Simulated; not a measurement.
**NaZnNH−: geometry optimisation**

Aim: relax NaZnNH− at this level.

Program: an electronic-structure code. Level of theory: RKS PBE0-D4/def2-TZVPD. These are calculated values, not measurements.

## Step 1: Starting geometry

SMILES `[NH-][Zn][Na]`, 4 atoms, charge -1, spin multiplicity 1.

Atoms are counted from 1 here; the program's logs count them from 0.

Bond lengths: N1–Zn2 1.816 Å, N1–H4 1.041 Å, Zn2–Na3 2.840 Å. Angles: Zn2–N1–H4 110.5°, N1–Zn2–Na3 171.8°.

Coordinates:

```xyz
4
charge -1, multiplicity 1
N    -1.2471    0.4901   -0.7309
Zn    0.2778   -0.1761   -0.0037
Na    2.7181   -1.4018    0.7764
H    -1.7488    1.0878   -0.0418
```

## Step 2: Relaxation

Contents of input.yaml:

```yaml
crystal:
  periodic: [false, false, false]
  atoms:
    - { symbol: "N", position_ang: [-1.24707, 0.49007, -0.73089] }
    - { symbol: Zn, position_ang: [0.277804, -0.176127, -0.003733] }
    - { symbol: Na, position_ang: [2.718098, -1.401798, 0.776396] }
    - { symbol: H, position_ang: [-1.748833, 1.087846, -0.041774] }
total_charge: -1
basis:
  gaussian: { orbitals: def2-TZVPD }
hamiltonian:
  xc: pbe0
  dispersion: d4
output:
  forces: true
relax:
  f_tol: 0.003
  max_steps: 120
```

Command:

```console
> dft run input.yaml --threads 1 --pin off --max-ram 2560MiB --backend cpu --events-out ev --progress --plain --runs-dir out
```

The log of the run, cut to the lines that bear on the results:

```text
Warning: RAYON_NUM_THREADS=1 ignored (pool sized by the plan → 1); use --threads N
[...]
Functional definition: PBE0
[...]
1097 factors; their error is unknown
[...]
mean field -54330.54624439 eV, -1996.6107479145 hartree, gradient 4.6e-5 eV, S^2 0.000000; 0 other end points of the search recorded, 0 dependent functions left out
[...]
reference -54330.54628005 eV, -1996.6107492250 hartree; 25, 25 occupied and 107, 107 virtual orbitals, 1097 factors
relax step   1: F+E_penalty+E_count = -54330.59584052 eV  Δ(F+E_penalty+E_count) = +0.000e0 eV  max|allowed force component| = 3.472e-1 eV/Å  Δτ_max = 0.0000 Å  (31 SCF iters, accepted)
[...]
relax step   5: F+E_penalty+E_count = -54330.60143389 eV  Δ(F+E_penalty+E_count) = -4.271e-6 eV  max|allowed force component| = 6.975e-3 eV/Å  Δτ_max = 0.0043 Å  (38 SCF iters, accepted)
[...]
relax step   6: F+E_penalty+E_count = -54330.60143883 eV  Δ(F+E_penalty+E_count) = -4.944e-6 eV  max|allowed force component| = 4.462e-4 eV/Å  Δτ_max = 0.0012 Å  (39 SCF iters, accepted)
1097 factors; their error is unknown
[...]
mean field -54330.55195572 eV, -1996.6109578019 hartree, gradient 4.4e-5 eV, S^2 0.000000; 1 other end points of the search recorded, 0 dependent functions left out
[...]
reference -54330.55199136 eV, -1996.6109591117 hartree; 25, 25 occupied and 107, 107 virtual orbitals, 1097 factors
Total energy: -54330.60147447 eV, -1996.6127775826 hartree
Atom 0 at    -1.256852     0.495275    -0.734279 Å, force     0.000355    -0.000408    -0.000446 eV/Å
Atom 1 at     0.261706    -0.170811    -0.013363 Å, force    -0.000425     0.000345     0.000174 eV/Å
Atom 2 at     2.729411    -1.405263     0.784533 Å, force     0.000076    -0.000080    -0.000074 eV/Å
Atom 3 at    -1.734266     1.080791    -0.036893 Å, force    -0.000006     0.000144     0.000346 eV/Å
Dipole moment:     0.712079    -0.257266     0.473344 e Å
```

Run time: 36 s. Hardware: 1 thread of Arm Neoverse V2, shared host; peak memory 0.28 GiB.

The steps of the relaxation:

```csv
step,energy from step 1 (eV),largest force component (eV/Å)
1,0.0000,0.3472
2,-0.0046,0.1084
3,-0.0055,0.0186
4,-0.0056,0.0078
5,-0.0056,0.0070
6,-0.0056,0.0004
```

Bond lengths before and after, largest changes first:

```csv
bond,before (Å),after (Å),change (Å)
Zn2–Na3,2.840,2.872,+0.032
N1–H4,1.041,1.028,-0.013
N1–Zn2,1.816,1.808,-0.008
```

## Step 3: What came out

| quantity | value |
| --- | --- |
| energy gained | 0.0056 eV |
| root mean square move | 0.016 Å |

**Reading.** Bond lengths: N1–Zn2 1.808 Å, N1–H4 1.028 Å, Zn2–Na3 2.872 Å. Angles: Zn2–N1–H4 109.2°, N1–Zn2–Na3 172.1°. No frequencies were computed here.
